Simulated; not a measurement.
# SiSbPH4S: geometry optimisation

Program: an electronic-structure code. Level of theory: RHF/def2-SVPD. These are calculated values, not measurements.

### Step 1. Starting geometry

SMILES `S[SiH]1[PH][SbH]1`, 8 atoms, charge 0, spin multiplicity 1.

Atoms are counted from 1 here; the program's logs count them from 0.

Bond lengths: S1–Si2 2.159 Å, S1–H5 1.365 Å, Si2–P3 2.259 Å, Si2–Sb4 2.571 Å, Si2–H6 1.501 Å, P3–Sb4 2.651 Å, P3–H7 1.446 Å, Sb4–H8 1.735 Å. Angles: Si2–S1–H5 95.5°, S1–Si2–P3 111.4°, S1–Si2–Sb4 121.6°, S1–Si2–H6 114.1°, P3–Si2–Sb4 66.2°, P3–Si2–H6 117.3°, Sb4–Si2–H6 117.3°, Si2–P3–Sb4 62.6°, Si2–P3–H7 90.3°, Sb4–P3–H7 91.4°, Si2–Sb4–P3 51.2°, Si2–Sb4–H8 88.2°, P3–Sb4–H8 88.0°.

Geometry (Å):

```xyz
8
charge 0, multiplicity 1
S    -0.9301    1.6682   -1.2349
Si    0.0349    0.5399    0.3332
P     1.7607   -0.6763   -0.4708
Sb   -0.2911   -2.0002    0.5606
H    -2.1567    1.7011   -0.6373
H     0.2713    1.3200    1.5931
H     2.4147   -0.6162    0.8176
H    -1.0115   -1.9935   -1.0175
```

### Step 2. Relaxation

The input, input.yaml:

```yaml
crystal:
  periodic: [false, false, false]
  atoms:
    - { symbol: S, position_ang: [-0.930092, 1.668202, -1.234909] }
    - { symbol: Si, position_ang: [0.034903, 0.539924, 0.333238] }
    - { symbol: P, position_ang: [1.760686, -0.676275, -0.470844] }
    - { symbol: Sb, position_ang: [-0.291067, -2.000164, 0.560633] }
    - { symbol: H, position_ang: [-2.156731, 1.701074, -0.637262] }
    - { symbol: H, position_ang: [0.271286, 1.319958, 1.59313] }
    - { symbol: H, position_ang: [2.414732, -0.616191, 0.817622] }
    - { symbol: H, position_ang: [-1.011517, -1.993529, -1.017508] }
basis:
  gaussian: { orbitals: def2-SVPD }
hamiltonian:
  xc: hf
output:
  forces: true
relax:
  f_tol: 0.003
  max_steps: 120
```

On the command line:

```bash
> dft run input.yaml --threads 1 --pin off --max-ram 2560MiB --backend cpu --events-out ev --progress --plain --runs-dir out
```

**Question.** How long does this run take on 1 thread of Arm Neoverse V1, shared host, and how much memory does it need?

About 82 s, with a peak of 0.37 GiB.
